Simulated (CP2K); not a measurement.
# InH3 (SMILES [InH3]) at revPBE-D3(BJ)/TZV2P-MOLOPT-PBE-GTH (core potential)

What is the energy change on altering one bond length of InH3 at revPBE-D3(BJ)/TZV2P-MOLOPT-PBE-GTH (core potential)? 

The calculation is run with CP2K 2026.2.

1 further run of the same task is left out (set aside as unsound or not needed). Runs told in other sessions of the task aren't counted.

## 1. The molecule

The species is InH3 (4 atoms), meant as a singlet with charge 0. As SMILES, `[InH3]`. The coordinates come from a PBE0-D4/def2-TZVP relaxation.

Bond lengths: In1–H2 1.724 Å, In1–H3 1.724 Å, In1–H4 1.724 Å. Angles: H2–In1–H3 120.0°, H2–In1–H4 120.0°, H3–In1–H4 120.0°.

## 2. A single-point energy at revPBE-D3(BJ)/TZV2P-MOLOPT-PBE-GTH (core potential)

qs.inp

```
&GLOBAL
  PROJECT_NAME qs
  RUN_TYPE ENERGY
  PRINT_LEVEL MEDIUM
&END GLOBAL
&FORCE_EVAL
  METHOD QS
  &DFT
    BASIS_SET_FILE_NAME BASIS_MOLOPT_UZH
    POTENTIAL_FILE_NAME POTENTIAL_UZH
    CHARGE 0
    MULTIPLICITY 1
    &QS
      METHOD GPW
      EPS_DEFAULT 1.0E-10
    &END QS
    &MGRID
      CUTOFF 400
      REL_CUTOFF 50
      NGRIDS 4
    &END MGRID
    &POISSON
      PERIODIC NONE
      POISSON_SOLVER MULTIPOLE
    &END POISSON
    &SCF
      SCF_GUESS ATOMIC
      EPS_SCF 1.0E-06
      MAX_SCF 100
      ADDED_MOS 10
      &DIAGONALIZATION
        ALGORITHM STANDARD
      &END DIAGONALIZATION
      &MIXING
        METHOD BROYDEN_MIXING
        ALPHA 0.4
        NBUFFER 8
      &END MIXING
    &END SCF
    &XC
      &XC_FUNCTIONAL
        &PBE
          PARAMETRIZATION REVPBE
        &END PBE
      &END XC_FUNCTIONAL
      &VDW_POTENTIAL
        POTENTIAL_TYPE PAIR_POTENTIAL
        &PAIR_POTENTIAL
          TYPE DFTD3(BJ)
          PARAMETER_FILE_NAME dftd3.dat
          REFERENCE_FUNCTIONAL revPBE
          R_CUTOFF 15
        &END PAIR_POTENTIAL
      &END VDW_POTENTIAL
    &END XC
    &PRINT
      &MOMENTS
        PERIODIC F
        REFERENCE COM
        MAX_MOMENT 1
      &END MOMENTS
      &MO ON
        ENERGIES T
        OCCUPATION_NUMBERS T
        NDIGITS 6
        &EACH
          QS_SCF 0
        &END EACH
        ADD_LAST NUMERIC
      &END MO
      &HIRSHFELD OFF
      &END HIRSHFELD
    &END PRINT
  &END DFT
  &SUBSYS
    &CELL
      ABC [angstrom] 8.8 10 9
      PERIODIC NONE
    &END CELL
    &COORD
      UNIT bohr
      In     0.0262672    -0.0285349    -0.0096376
      H      0.7851812     2.8648248     1.2816123
      H     -2.0703839    -0.2027676    -2.4970841
      H      1.3640043    -2.7476618     1.1867480
    &END COORD
    &TOPOLOGY
      &CENTER_COORDINATES
      &END CENTER_COORDINATES
    &END TOPOLOGY
    &KIND In
      BASIS_SET TZV2P-MOLOPT-PBE-GTH-q13
      POTENTIAL GTH-PBE-q13
    &END KIND
    &KIND H
      BASIS_SET TZV2P-MOLOPT-PBE-GTH-q1
      POTENTIAL GTH-PBE-q1
    &END KIND
  &END SUBSYS
&END FORCE_EVAL
```

On the command line:

```sh
$ OMP_NUM_THREADS=1 cp2k.psmp -i qs.inp > qs.out 2>&1
```

The log of the run:

```text
CP2K| version string:                                       CP2K version 2026.2
[...]
 GLOBAL| Method name                                                        CP2K
[...]
 GLOBAL| Run type                                                         ENERGY
[...]
 DFT| Spin restricted Kohn-Sham (RKS) calculation                            RKS
 DFT| Multiplicity                                                             1
[...]
 DFT| Charge                                                                   0
[...]
 FUNCTIONAL| PBE:
[...]
 QS| Method:                                                                 GPW
[...]
 QS| Density cutoff [a.u.]:                                                200.0
[...]
 QS| Relative density cutoff [a.u.]:                                        25.0
[...]
                             - Atoms:                                          4
[...]
                             - Spherical basis functions:                     83
[...]
 Number of electrons:                                                         16
[...]
     1 NoMix/Diag. 0.40E+00    1.0     1.34672272       -57.8034720240 -5.78E+01
[...]
    18 Broy./Diag. 0.40E+00    1.2     0.00000056       -58.0409080410 -3.96E-07
  *** SCF run converged in    18 steps ***
[...]
  Overlap energy of the core charge distribution:               0.00000010699139
  Self energy of the core charge distribution:                -94.18116924039144
  Core Hamiltonian energy:                                     29.51275165215667
  Hartree energy:                                              15.08033762382375
  Exchange-correlation energy:                                 -8.44988869388529
  Dispersion energy:                                           -0.00293948974159
  Total energy:                                               -58.04090804104651
[...]
                     Mulliken Population Analysis
 #  Atom  Element  Kind  Atomic population                           Net charge
       1     In       1         12.621518                              0.378482
       2     H        2          1.126452                             -0.126452
       3     H        2          1.125459                             -0.125459
       4     H        2          1.126571                             -0.126571
 # Total charge                             16.000000                  0.000000
[...]
  Dipole moment [Debye]
    X= -0.8094192E-02 Y= -0.6012534E-03 Z= -0.8735595E-02  Total=      0.0119243
 ENERGY| Total FORCE_EVAL ( QS ) energy [hartree]            -58.040908041046507
[...]
```

Wall time 22 s (1 thread of Arm Neoverse V1, shared host); peak memory 1.2 GiB.

## 3. The distorted shape at the same level

molecule.xyz

```xyz
4

In    -0.552419     1.136018    -0.511579
H     -0.150819     2.667118     0.171721
H     -1.661919     1.043818    -1.827879
H      0.721800    -1.454000     0.628000
```

mol.inp

```
&GLOBAL
 PROJECT_NAME mol
 RUN_TYPE ENERGY
 PRINT_LEVEL MEDIUM
&END GLOBAL
&FORCE_EVAL
 METHOD QUICKSTEP
 &DFT
  BASIS_SET_FILE_NAME BASIS_MOLOPT_UZH
  POTENTIAL_FILE_NAME POTENTIAL_UZH
  CHARGE 0
  MULTIPLICITY 1
  &QS
   METHOD GPW
   EPS_DEFAULT 1.0E-10
  &END QS
  &MGRID
   CUTOFF 400
   REL_CUTOFF 50
   NGRIDS 4
  &END MGRID
  &POISSON
   PERIODIC NONE
   POISSON_SOLVER MULTIPOLE
  &END POISSON
  &SCF
   SCF_GUESS ATOMIC
   EPS_SCF 1.0E-06
   MAX_SCF 100
   ADDED_MOS 5
   &DIAGONALIZATION
    ALGORITHM STANDARD
   &END DIAGONALIZATION
   &MIXING
    METHOD BROYDEN_MIXING
    ALPHA 0.3
    NBUFFER 8
   &END MIXING
  &END SCF
  &XC
   &XC_FUNCTIONAL
    &PBE
     PARAMETRIZATION REVPBE
    &END PBE
   &END XC_FUNCTIONAL
   &VDW_POTENTIAL
    POTENTIAL_TYPE PAIR_POTENTIAL
    &PAIR_POTENTIAL
     TYPE DFTD3(BJ)
     PARAMETER_FILE_NAME dftd3.dat
     REFERENCE_FUNCTIONAL revPBE
     R_CUTOFF 15
    &END PAIR_POTENTIAL
   &END VDW_POTENTIAL
  &END XC
  &PRINT
   &MOMENTS
    PERIODIC F
    REFERENCE COM
    MAX_MOMENT 1
   &END MOMENTS
   &MO ON
    ENERGIES T
    OCCUPATION_NUMBERS T
    NDIGITS 6
    &EACH
     QS_SCF 0
    &END EACH
    ADD_LAST NUMERIC
   &END MO
   &HIRSHFELD OFF
   &END HIRSHFELD
  &END PRINT
 &END DFT
 &SUBSYS
  &CELL
   ABC [angstrom] 9.4 11.1 9.5
   PERIODIC NONE
  &END CELL
  &TOPOLOGY
   COORD_FILE_NAME molecule.xyz
   COORD_FILE_FORMAT XYZ
   &CENTER_COORDINATES
   &END CENTER_COORDINATES
  &END TOPOLOGY
  &KIND In
   BASIS_SET TZV2P-MOLOPT-PBE-GTH-q13
   POTENTIAL GTH-PBE-q13
  &END KIND
  &KIND H
   BASIS_SET TZV2P-MOLOPT-PBE-GTH-q1
   POTENTIAL GTH-PBE-q1
  &END KIND
 &END SUBSYS
&END FORCE_EVAL
```

On the command line:

```sh
$ OMP_NUM_THREADS=1 cp2k.psmp -i mol.inp > mol.out 2>&1
```

The log of the run, cut to the lines that bear on the results:

```text
CP2K| version string:                                       CP2K version 2026.2
[...]
 GLOBAL| Method name                                                        CP2K
[...]
 GLOBAL| Run type                                                         ENERGY
[...]
 DFT| Spin restricted Kohn-Sham (RKS) calculation                            RKS
 DFT| Multiplicity                                                             1
[...]
 DFT| Charge                                                                   0
[...]
 FUNCTIONAL| PBE:
[...]
 QS| Method:                                                                 GPW
[...]
 QS| Density cutoff [a.u.]:                                                200.0
[...]
 QS| Relative density cutoff [a.u.]:                                        25.0
[...]
                             - Atoms:                                          4
[...]
                             - Spherical basis functions:                     83
[...]
 Number of electrons:                                                         16
[...]
     1 NoMix/Diag. 0.30E+00    1.3     1.27853017       -57.7565097453 -5.78E+01
[...]
    22 Broy./Diag. 0.30E+00    1.5     0.00000074       -57.9504112439 -3.38E-06
  *** SCF run converged in    22 steps ***
[...]
  Overlap energy of the core charge distribution:               0.00000007133858
  Self energy of the core charge distribution:                -94.18116924039144
  Core Hamiltonian energy:                                     29.39737940148975
  Hartree energy:                                              15.18271466230463
  Exchange-correlation energy:                                 -8.34595969768248
  Dispersion energy:                                           -0.00337644100795
  Total energy:                                               -57.95041124394892
[...]
                     Mulliken Population Analysis
 #  Atom  Element  Kind  Atomic population                           Net charge
       1     In       1         12.657420                              0.342580
       2     H        2          1.106992                             -0.106992
       3     H        2          1.105978                             -0.105978
[...]
  Dipole moment [Debye]
    X= -0.1143297E+01 Y=  0.2264454E+01 Z= -0.1021673E+01  Total=      2.7347203
 ENERGY| Total FORCE_EVAL ( QS ) energy [hartree]            -57.950411243948921
[...]
```

Run time: 32 s. Hardware: 1 thread of Arm Neoverse V1, shared host; peak memory 1.4 GiB.

## 4. What came out

Level: revPBE-D3(BJ)/TZV2P-MOLOPT-PBE-GTH (core potential).

| quantity | value |
| --- | --- |
| first shape: total energy | -58.04091 Eh |
| first shape: dipole moment | 0.01 D |
| first shape: HOMO energy | -6.97 eV |
| first shape: LUMO energy | -2.54 eV |
| first shape: HOMO–LUMO gap | 4.43 eV |
| first shape: dispersion energy | -7.72 kJ/mol |
| distorted shape: total energy | -57.95041 Eh |
| distorted shape: dipole moment | 2.73 D |
| distorted shape: HOMO energy | -5.38 eV |
| distorted shape: LUMO energy | -3.47 eV |
| distorted shape: HOMO–LUMO gap | 1.92 eV |
| distorted shape: dispersion energy | -8.86 kJ/mol |
| energy change with the In1–H4 bond stretched from 1.724 to 3.103 Å | 2.463 eV |

**Reading.** One bond (distorted shape) is far stretched, which a spin-restricted single reference describes badly; a broken-symmetry solution may lie lower. With the In1–H4 bond stretched from 1.724 to 3.103 Å the energy rises by 2.46 eV (238 kJ/mol). The first shape isn't relaxed at this level, so the change isn't measured from a minimum. A restricted reference can't describe the breaking bond well at this length.
